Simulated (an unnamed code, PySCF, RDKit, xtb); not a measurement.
# Isomers of C2H9AlSSi, a sample narrowed down

A sample of isomers of C2H9AlSSi is drawn. Aim: find which of them has the lowest free energy at 298.15 K, then its properties. The sample is small against all isomers, and the most stable one of this formula need not be in it.

Plan: many cheap relaxations first (GFN2-xTB), then density-functional screening, relaxation at B3LYP-D3(BJ)/def2-SVP, vibrations (at GFN2-xTB) and a final energy. The numbers are computed, not measured.

**1. Drawing up candidates**

Isomers were taken from a list of plausible structures; this is a sample, not all of them. That gives 4 candidates.

| label | SMILES | spin |
| --- | --- | --- |
| c502 | [CH3][AlH][C@@H]([SiH3])S | singlet |
| c592 | [CH3][Al]([SH])[CH2][SiH3] | singlet |
| c938 | [CH3][Al]([SiH3])[CH2]S | singlet |
| c984 | [SiH3][CH2][AlH][CH2]S | singlet |

Candidates are built by distance geometry, with a force field where one applies, in up to four conformers (letters a to d).

**2. Search with GFN2-xTB**

All 16 starts are relaxed the same way. One of them, c984a (taken from a list of positional isomers, embedded by distance geometry and UFF), in full:

start.xyz

```xyz
14
c984a
C     -0.280881    -0.850612    -0.485597
C      2.365229     0.056691    -2.441492
Al     0.612168    -0.838061    -2.239881
S      3.580489    -0.723391    -1.420066
Si    -0.522936     0.837874     0.178925
H     -1.323286     1.658026    -0.755465
H     -1.077800     0.790401     1.480029
H      0.805044     1.502976     0.254718
H     -1.263496    -1.369368    -0.602606
H      0.389493    -1.476231     0.197970
H     -0.164079    -1.456725    -3.571067
H      2.297843     1.163468    -2.201597
H      2.709605    -0.006919    -3.529330
H      2.974284    -0.247891    -0.205864
```

Started as:

```
$ xtb start.xyz --gfn 2 --opt
```

Standard output, shortened:

```text
* xtb version 6.7.1
[...]
          :  # basis functions                  47          :
[...]
          :  # electrons                        30          :
[...]
          :  Hamiltonian                  GFN2-xTB          :
[...]
          :  net charge                          0          :
          :  unpaired electrons                  0          :
[...]
   *** convergence criteria satisfied after 14 iterations ***
[...]
   *** GEOMETRY OPTIMIZATION CONVERGED AFTER 32 ITERATIONS ***
[...]
   *** convergence criteria satisfied after 3 iterations ***
[...]
         ::                     SUMMARY                     ::
         :::::::::::::::::::::::::::::::::::::::::::::::::::::
         :: total energy             -14.878328152781 Eh    ::
         :: gradient norm              0.000161917544 Eh/a0 ::
         :: HOMO-LUMO gap              4.114958280108 eV    ::
         ::.................................................::
         :: SCC energy               -15.021393244784 Eh    ::
         :: -> isotropic ES            0.042801283870 Eh    ::
         :: -> anisotropic ES          0.004394170955 Eh    ::
         :: -> anisotropic XC          0.001966623439 Eh    ::
         :: -> dispersion             -0.010093062892 Eh    ::
         :: repulsion energy           0.143065092003 Eh    ::
         :: add. restraining           0.000000000000 Eh    ::
         :: total charge               0.000000000000 e     ::
         :::::::::::::::::::::::::::::::::::::::::::::::::::::
[...]
        15        2.0000           -0.3721074             -10.1256 (HOMO)
        16                         -0.2208855              -6.0106 (LUMO)
[...]
          | TOTAL ENERGY              -14.878328152781 Eh   |
          | GRADIENT NORM               0.000161917544 Eh/α |
          | HOMO-LUMO GAP               4.114958280108 eV   |
           -------------------------------------------------
[...]
```

Hardware: 2 threads of Intel Xeon Platinum 8488C (Sapphire Rapids), shared host.

**3. What the search left**

16 of the 16 relaxations converged; 2 ended on a minimum already found. 14 distinct structures remain:

| label | start | SMILES after | spin | energy (kcal/mol) | note |
| --- | --- | --- | --- | --- | --- |
| c592d | drawn | [CH3][Al]([SH])[CH2][SiH3] | singlet | 0.0 |  |
| c592a | drawn | [CH3][Al]([SH])[CH2][SiH3] | singlet | 0.0 |  |
| c592c | drawn | [CH3][Al]([SH])[CH2][SiH3] | singlet | 0.1 |  |
| c592b | drawn | [CH3][Al]([SH])[CH2][SiH3] | singlet | 1.7 |  |
| c502b | drawn | [CH3][AlH]1[SH][CH]1[SiH3] ‡ | singlet | 20.8 | bonds changed |
| c502c | drawn | [CH3][AlH]1[SH][CH]1[SiH3] ‡ | singlet | 21.1 | bonds changed |
| c502a | drawn | [CH3][AlH]1[SH][CH]1[SiH3] ‡ | singlet | 22.5 | bonds changed |
| c984a | drawn | [SiH3][CH2][AlH]1[CH2][SH]1 ‡ | singlet | 23.3 | bonds changed |
| c984d | drawn | [SiH3][CH2][AlH]1[CH2][SH]1 ‡ | singlet | 23.3 | bonds changed |
| c984b | drawn | [SiH3][CH2][AlH]1[CH2][SH]1 ‡ | singlet | 23.6 | bonds changed |
| c984c | drawn | [SiH3][CH2][AlH]1[CH2][SH]1 ‡ | singlet | 23.6 | bonds changed |
| c938b | drawn | [CH3][Al]1([SiH3])[CH2][SH]1 ‡ | singlet | 30.9 | bonds changed |
| c938d | drawn | [CH3][Al]1([SiH3])[CH2][SH]1 ‡ | singlet | 31.3 | bonds changed |
| c938c | drawn | [CH3][Al]1([SiH3])[CH2][SH]1 ‡ | singlet | 31.6 | bonds changed |

‡ marks the bonded skeleton alone, with all bonds drawn single: no Lewis structure was assigned that passes a check against the bond lengths.

**4. Single points on the low minima**

A choice of the minima (the low ones first, few conformers of a pattern, up to a cap) and the lowest that fell apart get a single point at r2SCAN-D4/def2-SVP on the tight-binding geometry, and one at HF/STO-3G for comparison. The lowest singlets are also tried as triplets at the same geometry (label ending in t). Within 40 kcal/mol but not screened, among others: c592c, c592b, c502a, c984b, c984c, c938c. The first, c592d:

input.yaml

```yaml
crystal:
  periodic: [false, false, false]
  atoms:
    - {symbol: C, position_ang: [-0.369216, 2.227071, -0.783857]}
    - {symbol: C, position_ang: [0.877989, -1.146905, -0.716338]}
    - {symbol: Al, position_ang: [-0.504532, 0.260093, -1.007396]}
    - {symbol: S, position_ang: [-2.488738, -0.447104, -1.687933]}
    - {symbol: Si, position_ang: [2.631975, -0.443553, -0.499447]}
    - {symbol: H, position_ang: [-1.296737, 2.636805, -0.366271]}
    - {symbol: H, position_ang: [-0.217449, 2.740750, -1.739785]}
    - {symbol: H, position_ang: [0.449921, 2.534411, -0.127782]}
    - {symbol: H, position_ang: [-2.061267, -1.702223, -1.797926]}
    - {symbol: H, position_ang: [0.631800, -1.746808, 0.170213]}
    - {symbol: H, position_ang: [0.886040, -1.857335, -1.554981]}
    - {symbol: H, position_ang: [2.679372, 0.417237, 0.686623]}
    - {symbol: H, position_ang: [2.995444, 0.338626, -1.686080]}
    - {symbol: H, position_ang: [3.599280, -1.534996, -0.332382]}
basis:
  gaussian: {orbitals: def2-SVP}
scf: {lower_state_search: off}
total_charge: 0
hamiltonian: {xc: {name: r2SCAN}, dispersion: d4}
output: {orbitals: {seedname: orbitals}}
```

Started as:

```
$ dft run input.yaml --threads 2 --pin off --max-ram 5220MiB --events-out events.jsonl --progress --plain --runs-dir runs
```

Standard output, shortened:

```text
Warning: RAYON_NUM_THREADS=2 ignored (pool sized by the plan → 2); use --threads N
Functional definition: r2SCAN
  name "r2SCAN"
[...]
1432 factors; their error is unknown
[...]
mean field -27519.31767451 eV, -1011.3162712749 hartree, gradient 7.4e-6 eV, S^2 0.000000; 0 other end points of the search recorded, 0 dependent functions left out
reference -27519.31768700 eV, -1011.3162717336 hartree; 32, 32 occupied and 95, 95 virtual orbitals, 1432 factors
Total energy: -27519.40179927 eV, -1011.3193628025 hartree
Checks for a lower state left out: stability, starts, cluster_reference, orbital_swaps, neighbouring_geometries, increment
```

Run time: 2.3 s. Hardware: 2 threads of Intel Xeon Platinum 8488C (Sapphire Rapids), shared host; peak memory 0.18 GiB.

Relative energies in kcal/mol, each column from its lowest structure that stays in one piece:

| label | SMILES | spin | GFN2-xTB | HF/STO-3G | r2SCAN-D4/def2-SVP |
| --- | --- | --- | --- | --- | --- |
| c592a | [CH3][Al]([SH])[CH2][SiH3] | singlet | 0.0 | 0.6 | 0.0 |
| c592d | [CH3][Al]([SH])[CH2][SiH3] | singlet | 0.0 | 0.0 | 0.2 |
| c938d | [CH3][Al]1([SiH3])[CH2][SH]1 ‡ | singlet | 31.3 | 41.0 | 39.1 |
| c938b | [CH3][Al]1([SiH3])[CH2][SH]1 ‡ | singlet | 30.9 | 40.5 | 39.2 |
| c984d | [SiH3][CH2][AlH]1[CH2][SH]1 ‡ | singlet | 23.3 | 42.3 | 40.2 |
| c984a | [SiH3][CH2][AlH]1[CH2][SH]1 ‡ | singlet | 23.3 | 42.9 | 40.2 |
| c502b | [CH3][AlH]1[SH][CH]1[SiH3] ‡ | singlet | 20.8 | 42.5 | 40.4 |
| c502c | [CH3][AlH]1[SH][CH]1[SiH3] ‡ | singlet | 21.1 | 43.0 | 40.8 |
| c592at | [CH3][Al]([SH])[CH2][SiH3] | triplet | – | – | 113.9 |
| c938dt | [CH3][Al]1([SiH3])[CH2][SH]1 ‡ | triplet | – | – | 143.3 |

‡ marks the bonded skeleton alone, with all bonds drawn single: no Lewis structure was assigned that passes a check against the bond lengths.

Measured from c592a, GFN2-xTB misplaces c502c by 20 kcal/mol against r2SCAN-D4/def2-SVP, so minima dropped on its energies alone could hide the lowest isomer.

**5. A second chance for lost patterns**

Some ordinary bonding patterns rearranged or fell apart under GFN2-xTB. Their starts are relaxed at r2SCAN-D4/def2-SVP instead (label ending in r). The first, c502ar:

input.yaml

```yaml
crystal:
  periodic: [false, false, false]
  atoms:
    - {symbol: C, position_ang: [-0.976187, 0.519737, 0.940605]}
    - {symbol: C, position_ang: [0.506427, -1.240857, -1.589311]}
    - {symbol: Al, position_ang: [0.198769, -0.978396, 0.317566]}
    - {symbol: S, position_ang: [1.607051, -2.656965, -1.832484]}
    - {symbol: Si, position_ang: [1.314135, 0.327493, -2.285990]}
    - {symbol: H, position_ang: [-1.023616, 0.495108, 2.057985]}
    - {symbol: H, position_ang: [-1.986313, 0.436501, 0.486085]}
    - {symbol: H, position_ang: [-0.510524, 1.464502, 0.639492]}
    - {symbol: H, position_ang: [0.813262, -2.006094, 1.387669]}
    - {symbol: H, position_ang: [-0.489669, -1.380968, -2.154588]}
    - {symbol: H, position_ang: [1.614372, 0.146892, -3.740189]}
    - {symbol: H, position_ang: [0.439988, 1.466772, -2.042092]}
    - {symbol: H, position_ang: [2.595059, 0.523316, -1.593156]}
    - {symbol: H, position_ang: [1.454562, -2.600884, -3.239518]}
basis:
  gaussian: {orbitals: def2-SVP}
hamiltonian: {xc: {name: r2SCAN}, dispersion: d4}
output: {orbitals: {seedname: orbitals}}
scf: {lower_state_search: "off"}
relax: {f_tol: 0.01}
```

Started as:

```
$ dft run input.yaml --threads 2 --pin off --max-ram 5220MiB --events-out events.jsonl --progress --plain --runs-dir runs
```

Standard output, shortened:

```text
Warning: RAYON_NUM_THREADS=2 ignored (pool sized by the plan → 2); use --threads N
[...]
[... 2 set-up lines as earlier in the session ...]
[...]
1432 factors; their error is unknown
[...]
mean field -27517.21060060 eV, -1011.2388377366 hartree, gradient 6.6e-6 eV, S^2 0.000000; 0 other end points of the search recorded, 0 dependent functions left out
[...]
reference -27517.21061355 eV, -1011.2388382126 hartree; 32, 32 occupied and 95, 95 virtual orbitals, 1432 factors
[...]
Atom 10 at     1.584236     0.039561    -3.790333 Å, force     0.000540    -0.000320     0.000028 eV/Å
Atom 11 at     0.395719     1.481632    -2.234891 Å, force     0.000324     0.000285     0.000867 eV/Å
Atom 12 at     2.569548     0.580546    -1.639822 Å, force    -0.000427    -0.000101     0.000527 eV/Å
Atom 13 at     1.558572    -2.632324    -3.239137 Å, force    -0.000094     0.000158    -0.000039 eV/Å
Dipole moment:    -0.321719     0.202865    -0.045495 e Å
Checks for a lower state left out: stability, starts, cluster_reference, orbital_swaps, neighbouring_geometries, increment
```

Run time: 1.7 min. Hardware: 2 threads of Intel Xeon Platinum 8488C (Sapphire Rapids), shared host; peak memory 0.2 GiB.

Energies at r2SCAN-D4/def2-SVP after that relaxation, from the lowest structure of the screen (which was not relaxed at this level):

| label | SMILES | spin | energy (kcal/mol) |
| --- | --- | --- | --- |
| c502ar | [CH3][AlH][C@@H]([SiH3])S | singlet | 42.7 |

**6. Third filter: density-functional geometries**

3 candidates are relaxed at B3LYP-D3(BJ)/def2-SVP (chosen among the lowest in one piece, one conformer a pattern). The first, c592a:

input.yaml

```yaml
basis:
  gaussian:
    orbitals: def2-SVP
crystal:
  periodic: [false, false, false]
  atoms:
    - {symbol: C, position_ang: [-1.851970, 0.105999, -1.092280]}
    - {symbol: C, position_ang: [1.530904, 0.475808, -2.216732]}
    - {symbol: Al, position_ang: [-0.009826, -0.540303, -1.454927]}
    - {symbol: S, position_ang: [0.316079, -2.673265, -0.972121]}
    - {symbol: Si, position_ang: [3.267971, 0.253962, -1.464100]}
    - {symbol: H, position_ang: [-2.026116, 0.290698, -0.025982]}
    - {symbol: H, position_ang: [-2.105467, 1.030857, -1.619859]}
    - {symbol: H, position_ang: [-2.585553, -0.652350, -1.392275]}
    - {symbol: H, position_ang: [1.611586, -2.603076, -1.254801]}
    - {symbol: H, position_ang: [1.253359, 1.534791, -2.136065]}
    - {symbol: H, position_ang: [1.605505, 0.278637, -3.294989]}
    - {symbol: H, position_ang: [3.794517, -1.078419, -1.792860]}
    - {symbol: H, position_ang: [4.185570, 1.264324, -2.001823]}
    - {symbol: H, position_ang: [3.189349, 0.395569, -0.004309]}
hamiltonian:
  xc: {name: B3LYP}
  dispersion: d3bj
scf:
  lower_state_search: "off"
relax:
  f_tol: 0.006
```

Started as:

```
$ dft run input.yaml --threads 2 --pin off --max-ram 5220MiB --events-out events.jsonl --progress --plain --runs-dir runs
```

Standard output, shortened:

```text
Warning: RAYON_NUM_THREADS=2 ignored (pool sized by the plan → 2); use --threads N
[...]
Functional definition: B3LYP
  name "B3LYP"
[...]
1330 factors; integrals over basis functions are off by at most 6.7e-4 eV
[...]
mean field -27524.59390580 eV, -1011.5101691984 hartree, gradient 2.8e-6 eV, S^2 0.000000; 0 other end points of the search recorded, 0 dependent functions left out
[...]
Atom 10 at     1.660556     0.217067    -3.298359 Å, force    -0.001119     0.000050     0.000934 eV/Å
Atom 11 at     3.624134    -1.100722    -1.462480 Å, force    -0.000343     0.000894    -0.000032 eV/Å
Atom 12 at     4.179013     1.217957    -1.852829 Å, force     0.000112     0.000336    -0.000045 eV/Å
Atom 13 at     2.943557     0.585055     0.126292 Å, force     0.000064     0.000145    -0.001072 eV/Å
Dipole moment:    -0.061210     0.316430    -0.182462 e Å
Checks for a lower state left out: stability, starts, cluster_reference, orbital_swaps, neighbouring_geometries, increment
```

Run time: 1.7 min. Hardware: 2 threads of Intel Xeon Platinum 8488C (Sapphire Rapids), shared host; peak memory 0.29 GiB.

Energy change by step (eV): 0.0000, -0.0707, -0.0814, -0.0885, -0.0915, -0.0927, -0.0938, -0.0946, -0.0954, -0.0955, -0.0964, -0.0969, -0.0974, -0.0975, -0.0978, -0.0980, -0.0981, -0.0981, -0.0982, -0.0982, -0.0983, -0.0983, -0.0983, -0.0983, -0.0983, -0.0983.

After the run. Bond lengths: C1–Al3 1.952 Å, C2–Al3 1.959 Å, Al3–S4 2.200 Å, C2–Si5 1.880 Å, C1–H6 1.105 Å, C1–H7 1.104 Å, C1–H8 1.101 Å, S4–H9 1.354 Å, C2–H10 1.105 Å, C2–H11 1.106 Å, Si5–H12 1.495 Å, Si5–H13 1.494 Å, Si5–H14 1.495 Å. Some angles: C1–Al3–C2 124.1°, C1–Al3–S4 117.6°, C2–Al3–S4 118.4°, Al3–C2–Si5 115.6°, Al3–C1–H6 110.5°, Al3–C1–H7 111.1°, Al3–C1–H8 112.9°, Al3–C2–H10 109.0°, Al3–C2–H11 108.4°, Si5–C2–H10 109.2°.

**7. The relaxed candidates**

| label | spin | r2SCAN-D4/def2-SVP (kcal/mol) | B3LYP-D3(BJ)/def2-SVP, relaxed (kcal/mol) | time |
| --- | --- | --- | --- | --- |
| c592a | singlet | 0.0 | 0.0 | 1.7 min |
| c938d | singlet | 39.1 | 37.5 | 100 s |
| c984d | singlet | 40.2 | 37.7 | 2.3 min |

c592a: Bond lengths: C1–Al3 1.952 Å, C2–Al3 1.959 Å, Al3–S4 2.200 Å, C2–Si5 1.880 Å, C1–H6 1.105 Å, C1–H7 1.104 Å, C1–H8 1.101 Å, S4–H9 1.354 Å, C2–H10 1.105 Å, C2–H11 1.106 Å, Si5–H12 1.495 Å, Si5–H13 1.494 Å, Si5–H14 1.495 Å. Some angles: C1–Al3–C2 124.1°, C1–Al3–S4 117.6°, C2–Al3–S4 118.4°, Al3–C2–Si5 115.6°, Al3–C1–H6 110.5°, Al3–C1–H7 111.1°, Al3–C1–H8 112.9°, Al3–C2–H10 109.0°, Al3–C2–H11 108.4°, Si5–C2–H10 109.2°.

c938d: Bond lengths: C1–Al3 1.961 Å, C2–Al3 1.969 Å, C2–S4 1.891 Å, Al3–Si5 2.451 Å, C1–H6 1.103 Å, C1–H7 1.103 Å, C1–H8 1.105 Å, Si5–H9 1.498 Å, Si5–H10 1.502 Å, Si5–H11 1.499 Å, C2–H12 1.097 Å, C2–H13 1.100 Å, S4–H14 1.354 Å. Some angles: C1–Al3–C2 119.4°, C1–Al3–Si5 125.7°, C2–Al3–Si5 114.9°, Al3–C2–S4 83.5°, Al3–C1–H6 111.9°, Al3–C1–H7 111.7°, Al3–C1–H8 110.9°, Al3–C2–H12 125.8°, Al3–C2–H13 117.8°, S4–C2–H12 109.3°.

c984d: Bond lengths: C1–Al3 1.962 Å, C2–Al3 1.963 Å, C2–S4 1.890 Å, C1–Si5 1.878 Å, Si5–H6 1.497 Å, Si5–H7 1.493 Å, Si5–H8 1.496 Å, C1–H9 1.104 Å, C1–H10 1.107 Å, Al3–H11 1.585 Å, C2–H12 1.097 Å, C2–H13 1.099 Å, S4–H14 1.354 Å. Some angles: C1–Al3–C2 117.8°, Al3–C1–Si5 115.2°, Al3–C2–S4 84.0°, C1–Al3–H11 124.3°, C2–Al3–H11 117.9°, Al3–C1–H9 110.2°, Al3–C1–H10 107.8°, Si5–C1–H9 108.9°, Si5–C1–H10 107.7°, Al3–C2–H12 126.1°.

**8. Are they minima? Harmonic frequencies**

The lowest few in one piece go on as finalists. In this search the thermal terms come from GFN2-xTB at its own nearest minimum. The first, c592a:

start.xyz

```xyz
14
c592a
C     -1.727325     0.114179    -1.027300
C      1.486045     0.487858    -2.239920
Al     0.009353    -0.603703    -1.556596
S      0.324989    -2.770299    -1.337863
Si     3.120953     0.300506    -1.331013
H     -1.608238     0.855825    -0.217514
H     -2.211532     0.642083    -1.867599
H     -2.421412    -0.663605    -0.671615
H      1.611700    -2.749298    -1.758397
H      1.184116     1.550328    -2.227928
H      1.660556     0.217067    -3.298359
H      3.624134    -1.100722    -1.462480
H      4.179013     1.217957    -1.852829
H      2.943557     0.585055     0.126292
```

Started as:

```
$ xtb start.xyz --gfn 2 --ohess tight
```

Standard output, shortened:

```text
[...]
         ::                     SUMMARY                     ::
         :::::::::::::::::::::::::::::::::::::::::::::::::::::
         :: total energy             -14.915601739906 Eh    ::
         :: gradient norm              0.000189047065 Eh/a0 ::
         :: HOMO-LUMO gap              4.047844347039 eV    ::
         ::.................................................::
         :: SCC energy               -15.072606650755 Eh    ::
         :: -> isotropic ES            0.045308574949 Eh    ::
         :: -> anisotropic ES          0.003215293295 Eh    ::
         :: -> anisotropic XC          0.002609955972 Eh    ::
         :: -> dispersion             -0.008930907569 Eh    ::
         :: repulsion energy           0.157004910850 Eh    ::
         :: add. restraining           0.000000000000 Eh    ::
         :: total charge               0.000000000000 e     ::
         :::::::::::::::::::::::::::::::::::::::::::::::::::::
[...]
          | TOTAL ENERGY              -14.915601739906 Eh   |
          | TOTAL ENTHALPY            -14.812812458330 Eh   |
          | TOTAL FREE ENERGY         -14.861698895291 Eh   |
          | GRADIENT NORM               0.000189046126 Eh/α |
[...]
```

Hardware: 2 threads of Intel Xeon Platinum 8488C (Sapphire Rapids), shared host.

**9. Thermal terms of the finalists**

As xtb prints them, at 298.15 K, with its own treatment of low modes:

| label | SMILES | spin | lowest mode (cm⁻¹) | zero-point (kcal/mol) | G − E (kcal/mol) |
| --- | --- | --- | --- | --- | --- |
| c592a | [CH3][Al]([SH])[CH2][SiH3] | singlet | 20 | 57.0 | 33.8 |
| c938d | [CH3][Al]1([SiH3])[CH2][SH]1 ‡ | singlet | 61 | 56.7 | 33.8 |
| c984d | [SiH3][CH2][AlH]1[CH2][SH]1 ‡ | singlet | 29 | 55.7 | 33.7 |

‡ marks the bonded skeleton alone, with all bonds drawn single: no Lewis structure was assigned that passes a check against the bond lengths.

**10. Last filter: a higher level**

Each finalist gets a single point at CCSD(T)/def2-SVP + MP2/def2-TZVPP - MP2/def2-SVP.

c592a, CCSD(T)/def2-SVP:

input.yaml

```yaml
crystal:
  periodic: [false, false, false]
  atoms:
    - {symbol: C, position_ang: [-1.727325, 0.114179, -1.027300]}
    - {symbol: C, position_ang: [1.486045, 0.487858, -2.239920]}
    - {symbol: Al, position_ang: [0.009353, -0.603703, -1.556596]}
    - {symbol: S, position_ang: [0.324989, -2.770299, -1.337863]}
    - {symbol: Si, position_ang: [3.120953, 0.300506, -1.331013]}
    - {symbol: H, position_ang: [-1.608238, 0.855825, -0.217514]}
    - {symbol: H, position_ang: [-2.211532, 0.642083, -1.867599]}
    - {symbol: H, position_ang: [-2.421412, -0.663605, -0.671615]}
    - {symbol: H, position_ang: [1.611700, -2.749298, -1.758397]}
    - {symbol: H, position_ang: [1.184116, 1.550328, -2.227928]}
    - {symbol: H, position_ang: [1.660556, 0.217067, -3.298359]}
    - {symbol: H, position_ang: [3.624134, -1.100722, -1.462480]}
    - {symbol: H, position_ang: [4.179013, 1.217957, -1.852829]}
    - {symbol: H, position_ang: [2.943557, 0.585055, 0.126292]}
basis:
  gaussian:
    orbitals: def2-SVP
total_charge: 0
correlation:
  method: ccsd_t
  frozen_orbitals: {H: 0, Al: 5, S: 5, C: 1, Si: 5}
```

Started as:

```
$ dft run input.yaml --threads 2 --pin off --max-ram 5220MiB --events-out events.jsonl --progress --plain --runs-dir runs
```

Standard output, shortened:

```text
Warning: RAYON_NUM_THREADS=2 ignored (pool sized by the plan → 2); use --threads N
Functional definition: HF
  name "HF"
[...]
1245 factors; integrals over basis functions are off by at most 1.3e-3 eV
[...]
mean field -27458.28292222 eV, -1009.0732854990 hartree, gradient 2.4e-6 eV, S^2 0.000000; 0 other end points of the search recorded, 0 dependent functions left out
17 core orbitals not correlated: weight in the atoms' cores, before any rotation towards them, 1.000 or more for the frozen orbitals, at most 0.000 for the correlated occupied ones
reference -27458.28292222 eV, -1009.0732854990 hartree; 15, 15 occupied and 95, 95 virtual orbitals, 1245 factors
second order -15.95646166 eV of doubles, -0.00000000 eV of singles
cycle   1  -17.39563059 eV  change    -1.4e0 eV  update   9.3e-2
[...]
cycle   9  -17.98306992 eV  change    7.4e-6 eV  update   1.3e-5
perturbative correction -0.51725727 eV, -0.0190088540 hartree
Total energy: -27476.78324941 eV, -1009.7531599831 hartree
```

It took 15 s on 2 threads of Intel Xeon Platinum 8488C (Sapphire Rapids), shared host; peak memory 0.69 GiB.

[end of part 1 of 2]
